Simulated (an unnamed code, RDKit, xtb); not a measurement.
**C2H10BNSi2: which of the isomers drawn lies lowest?**

A sample of isomers of C2H10BNSi2 is drawn. Aim: find which of them has the lowest free energy at 298.15 K, then its properties. The sample is small against all isomers, and the most stable one of this formula need not be in it.

Plan: many cheap relaxations first (GFN2-xTB), then density-functional screening, relaxation at PBE-D3(BJ)/def2-SVP, vibrations (at GFN2-xTB) and a final energy. The numbers are computed, not measured.

## Step 1: Drawing up candidates

Isomers were taken from a list of plausible structures; this is a sample, not all of them. That gives 4 candidates.

```csv
label,SMILES,spin
c039,B[SiH2]N([SiH3])C=C,singlet
c175,BN([SiH3])[SiH2]C=C,singlet
c536,B[Si@@H](C=C)N[SiH3],singlet
c794,B[SiH2]N[SiH2]C=C,singlet
```

Candidates are built by distance geometry, with a force field where one applies, in up to four conformers (letters a to d).

**Question.** With final energies at CCSD(T)/def2-SVP + MP2/def2-TZVPP - MP2/def2-SVP, which structure will this search put lowest in free energy, and by what margin?

| quantity | value |
| --- | --- |
| lowest structure found | BN([SiH3])[SiH2]C=C, singlet |
| next finalist | [CH2][CH][SiH]12[H][BH2]1[SiH2][NH]2 ‡, singlet, 32.2 kcal/mol higher in G |
| share at equilibrium, among the finalists | 100.0 % |

The search ends on `BN([SiH3])[SiH2]C=C`. The margin of 32.2 kcal/mol over the next finalist is beyond the usual error of the last level; it says nothing of structures that weren't ranked. PBE-D3(BJ)/def2-SVP, HF/def2-SVP and MP2/def2-SVP already put its bonding pattern lowest among the structures in one piece. 6 minima inside the window were never screened. Lowest found is not proven lowest: the search is finite, and each finalist counts with one conformer. Only 4 drawn patterns were tried, so whole families of isomers are missing, and the result ranks this sample alone. The lowest isomer need not be the one that is made and kept in a bottle, which depends on barriers.

‡ marks the bonded skeleton alone, with all bonds drawn single: no Lewis structure was assigned that passes a check against the bond lengths.
